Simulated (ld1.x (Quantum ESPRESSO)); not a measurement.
# Pseudopotential generation for lead: PAW, PBE

Aim: build the potential from the settings below, then test how well it stands in for the atom: other configurations, scattering, ghost states and the plane-wave cutoff that it needs.

Program: ld1.x (Quantum ESPRESSO) 7.5. Reference atom: PBE, scalar-relativistic, spherical and spin-unpolarised. All values are calculated.

## 1. Starting point

The settings as typed:

```json
{
 "element": "lead (Pb, Z = 82)",
 "type": "PAW",
 "frozen core": "[Kr] 4d10 4f14",
 "valence charge": "22",
 "reference configuration": "5s2 5p6 5d10 6s2 6p1 (charge +1)",
 "partial waves": "5s (bound): rcut 1.10, rcutus 1.30 bohr; 6s (bound): rcut 1.10, rcutus 1.30 bohr; 5p (bound): rcut 1.70, rcutus 1.85 bohr; 6p (bound): rcut 1.70, rcutus 1.85 bohr; 5d (bound): rcut 1.00, rcutus 1.25 bohr; 5d channel at 4.52 Ry: rcut 1.00, rcutus 1.25 bohr",
 "local potential": "all-electron potential smoothed inside 1.65 bohr (lloc = -2)",
 "core correction": "not asked for",
 "augmentation charge": "BESSEL, radius 0.70 bohr"
}
```

The outer shells as boxes (Hund's rule for the drawing; the calculation is spin-unpolarised):

```
[Kr] core
4d [↑↓][↑↓][↑↓][↑↓][↑↓]
4f [↑↓][↑↓][↑↓][↑↓][↑↓][↑↓][↑↓]
5s [↑↓]
5p [↑↓][↑↓][↑↓]
5d [↑↓][↑↓][↑↓][↑↓][↑↓]
6s [↑↓]
6p [↑ ][  ][  ]
```

## 2. Generating the potential

File Pb.in:

```
 &input
   title='Pb', zed=82., rel=1, dft='PBE', iswitch=3,
   config='[Xe] 4f14 5d10 6s2 6p1',
   nld=3, rlderiv=2.00, eminld=-13.0, emaxld=5.0, deld=0.04
 /
 &inputp
   pseudotype=3, lpaw=.true., tm=.true., lloc=-2, rcloc=1.65,
   nlcc=.false.,
   which_augfun='BESSEL', rmatch_augfun=0.70,
   file_pseudopw='Pb.UPF', file_wfcaegen='ae.wfc', file_wfcncgen='nc.wfc', file_beta='beta', file_chi='chi', file_wfcusgen='us.wfc'
 /
6
5S  1  0   2.00   0.00  1.10  1.30  0.0
6S  2  0   2.00   0.00  1.10  1.30  0.0
5P  2  1   6.00   0.00  1.70  1.85  0.0
6P  3  1   1.00   0.00  1.70  1.85  0.0
5D  3  2  10.00   0.00  1.00  1.25  0.0
5D  3  2   0.00   4.52  1.00  1.25  0.0
 &test
   configts(1)='5s2 5p6 5d10 6s2 6p1'
 /
```

Command:

```console
$ ld1.x < Pb.in > Pb.out
```

The output, Pb.out (without the banner and most projector matrices):

```text
     Program LD1 v.7.5
     --------------------------- All-electron run ----------------------------

     Pb
     scalar relativistic calculation

     atomic number is 82.00
     dft =PBE   lsd =0 sic =0 latt =0  beta=0.20 tr2=1.0E-14
     Exchange-correlation= PBE
                           (   1   4   3   4   0   0   0)
     mesh =1281 r(mesh) =  98.81810 a.u. xmin = -7.00 dx = 0.01250
     1 Ry =  13.60569312 eV, c = 137.03599908

     n l     nl                  e(Ry)          e(Ha)          e(eV)
     1 0     1S 1( 2.00)     -6478.6369     -3239.3184    -88146.3450
     2 0     2S 1( 2.00)     -1159.2244      -579.6122    -15772.0516
     2 1     2P 1( 6.00)      -994.2123      -497.1062    -13526.9477
     3 0     3S 1( 2.00)      -278.7052      -139.3526     -3791.9778
     3 1     3P 1( 6.00)      -231.4026      -115.7013     -3148.3921
     4 0     4S 1( 2.00)       -63.5396       -31.7698      -864.5006
     4 1     4P 1( 6.00)       -48.0417       -24.0208      -653.6406
     3 2     3D 1(10.00)      -183.2161       -91.6080     -2492.7820
     5 0     5S 1( 2.00)       -11.1616        -5.5808      -151.8614
     5 1     5P 1( 6.00)        -6.8750        -3.4375       -93.5391
     4 2     4D 1(10.00)       -30.1197       -15.0599      -409.8000
     4 3     4F 1(14.00)       -10.3338        -5.1669      -140.5987
     5 2     5D 1(10.00)        -2.1206        -1.0603       -28.8521
     6 0     6S 1( 2.00)        -1.4132        -0.7066       -19.2274
     6 1     6P 1( 1.00)        -0.7244        -0.3622        -9.8562

     final scf error:  5.3E-15 reached in  28 iterations

     Etot =  -41763.341466 Ry,  -20881.670733 Ha, -568219.207784 eV

     Ekin =   47221.810393 Ry,   23610.905196 Ha,  642485.460915 eV
     Encl = -104246.211916 Ry,  -52123.105958 Ha,-1418341.968559 eV
     Eh   =   16033.452993 Ry,    8016.726497 Ha,  218146.241125 eV
     Exc  =    -772.392937 Ry,    -386.196468 Ha,  -10508.941266 eV

     normalization and overlap integrals

     s(1S/1S) =  1.000000  <r> =   0.0160  <r2> =    0.0004  r(max) =   0.0099
     s(2S/2S) =  1.000000  <r> =   0.0676  <r2> =    0.0054  r(max) =   0.0575
     s(2P/2P) =  1.000000  <r> =   0.0614  <r2> =    0.0046  r(max) =   0.0476
     s(3S/3S) =  1.000000  <r> =   0.1745  <r2> =    0.0348  r(max) =   0.1601
     s(3P/3P) =  1.000000  <r> =   0.1765  <r2> =    0.0361  r(max) =   0.1622
     s(4S/4S) =  1.000000  <r> =   0.3842  <r2> =    0.1665  r(max) =   0.3609
     s(4P/4P) =  1.000000  <r> =   0.4100  <r2> =    0.1909  r(max) =   0.3842
     s(3D/3D) =  1.000000  <r> =   0.1599  <r2> =    0.0299  r(max) =   0.1311
     s(5S/5S) =  1.000000  <r> =   0.8535  <r2> =    0.8161  r(max) =   0.7932
     s(5P/5P) =  1.000000  <r> =   0.9771  <r2> =    1.0769  r(max) =   0.8766
     s(4D/4D) =  1.000000  <r> =   0.4310  <r2> =    0.2143  r(max) =   0.3890
     s(4F/4F) =  1.000000  <r> =   0.4539  <r2> =    0.2467  r(max) =   0.3520
     s(5D/5D) =  1.000000  <r> =   1.3002  <r2> =    1.9666  r(max) =   1.0707
     s(6S/6S) =  1.000000  <r> =   2.2449  <r2> =    5.6905  r(max) =   1.9509
     s(6P/6P) =  1.000000  <r> =   3.0155  <r2> =   10.3757  r(max) =   2.5050

     ------------------------ End of All-electron run ------------------------

     --------------------- Generating PAW atomic setup --------------------

      Generating local potential from pseudized AE potential:
      Matching radius rcloc =   1.6500
      Enforcing V''(0)=0 (lloc=-2)

      Local pseudo, rcloc= 1.638 Estimated cut-off energy=    12.08 Ry

      Computing core charge for PAW:

       r > 0.67 : true rho core
       r < 0.67 : rho core = a sin(br)/r    a=  69.65  b=   3.98

      Integrated core pseudo-charge :  15.40
      Wfc-us  5S rcutus= 1.308  Estimated cut-off energy=    32.30 Ry
      Wfc-us  6S rcutus= 1.308  Estimated cut-off energy=    64.18 Ry
      Wfc-us  5P rcutus= 1.856  Estimated cut-off energy=    25.99 Ry
      Wfc-us  6P rcutus= 1.856  Estimated cut-off energy=    19.78 Ry
      Wfc-us  5D rcutus= 1.244  Estimated cut-off energy=    73.36 Ry
      Wfc-us  5D rcutus= 1.244  Estimated cut-off energy=    99.72 Ry

     Required augmentation: BESSEL   radius:    0.700000
     Suggested rho cutoff for augmentation: 197.64 Ry

     Estimated PAW energy =-1116.130140 Ryd

     The PAW screened D coefficients
    -0.09613     0.65568     0.00000     0.00000     0.00000     0.00000
     0.65568     0.03286     0.00000     0.00000     0.00000     0.00000
     0.00000     0.00000    -5.13744    -0.95106     0.00000     0.00000
     0.00000     0.00000    -0.95106     0.14079     0.00000     0.00000
     0.00000     0.00000     0.00000     0.00000    -2.83729    -2.39169
     0.00000     0.00000     0.00000     0.00000    -2.39169    -2.20938

     The PAW descreened D coefficients (US)
    -9.80433    -3.78788     0.00000     0.00000     0.00000     0.00000
    -3.78788    -2.08712     0.00000     0.00000     0.00000     0.00000
     0.00000     0.00000     3.10718     2.19174     0.00000     0.00000
     0.00000     0.00000     2.19174     0.57914     0.00000     0.00000
     0.00000     0.00000     0.00000     0.00000    -3.22775    -2.72348
     0.00000     0.00000     0.00000     0.00000    -2.72348    -2.50456

     ------------------- End of pseudopotential generation -------------------

     [... the all-electron block is printed once more ...]


     Computing logarithmic derivative in   1.98784
     Computing logarithmic derivative in   1.98784
     Computing the partial wave expansion
     R is outside the sphere for l=    0 j= 0.00
     R is outside the sphere for l=    0 j= 0.00
     R is outside the sphere for l=    1 j= 0.00
     R is outside the sphere for l=    1 j= 0.00
     R is outside the sphere for l=    2 j= 0.00
     R is outside the sphere for l=    2 j= 0.00

     ---------------------- Testing the pseudopotential ----------------------

     Pb
     scalar relativistic calculation

     atomic number is 82.00   valence charge is 22.00
     dft = SLA  PW   PBX  PBC   lsd =0 sic =0 latt =0  beta=0.20 tr2=1.0E-14
     mesh =1281 r(mesh) =  98.81810 xmin = -7.00 dx = 0.01250

     n l     nl             e AE (Ry)        e PS (Ry)    De AE-PS (Ry)
     1 0     5S   1( 2.00)      -11.16161      -11.16141       -0.00020
     2 1     5P   1( 6.00)       -6.87500       -6.87479       -0.00021
     3 2     5D   1(10.00)       -2.12059       -2.12049       -0.00010
     2 0     6S   1( 2.00)       -1.41319       -1.41315       -0.00003
     3 1     6P   1( 1.00)       -0.72442       -0.72439       -0.00003

     eps = 3.3E-15  iter =  6

     Etot =  -41763.341466 Ry,  -20881.670733 Ha, -568219.207784 eV
     Etotps = -1116.130188 Ry,    -558.065094 Ha,  -15185.724817 eV

     Ekin =     625.816267 Ry,     312.908133 Ha,    8514.664074 eV
     Encl =   -1278.501331 Ry,    -639.250665 Ha,  -17394.896762 eV
     Ehrt =     308.948601 Ry,     154.474301 Ha,    4203.459863 eV
     Ecxc =    -772.393725 Ry,    -386.196862 Ha,  -10508.951991 eV

     ---------------------- End of pseudopotential test ----------------------
```

It took 1.8 s on 1 thread of Neoverse-V2, shared host. This counts the later configuration tests of the new file too.

Partial waves on a coarse radial grid (AE all-electron, PS pseudo):

```
r (bohr)    6p AE    6p PS
   0.093  -0.0808  -0.0016
   0.185  -0.0355  -0.0061
   0.278   0.1621  -0.0128
   0.370   0.1563  -0.0203
   0.463   0.0168  -0.0270
   0.555  -0.1361  -0.0309
   0.648  -0.2446  -0.0304
   0.740  -0.2909  -0.0238
   0.833  -0.2830  -0.0095
   0.925  -0.2347   0.0131
   1.018  -0.1597   0.0447
   1.110  -0.0716   0.0846
   1.203   0.0227   0.1325
   1.295   0.1149   0.1860
   1.388   0.2030   0.2444
   1.480   0.2830   0.3041
   1.573   0.3554   0.3640
   1.665   0.4181   0.4206
   1.758   0.4725   0.4728
   1.850   0.5179   0.5179
   1.943   0.5557   0.5557
   2.035   0.5858   0.5858
   2.128   0.6095   0.6095
   2.220   0.6267   0.6267
   2.313   0.6387   0.6387
   2.405   0.6457   0.6457
```

(Continued in part 2 of 2.)
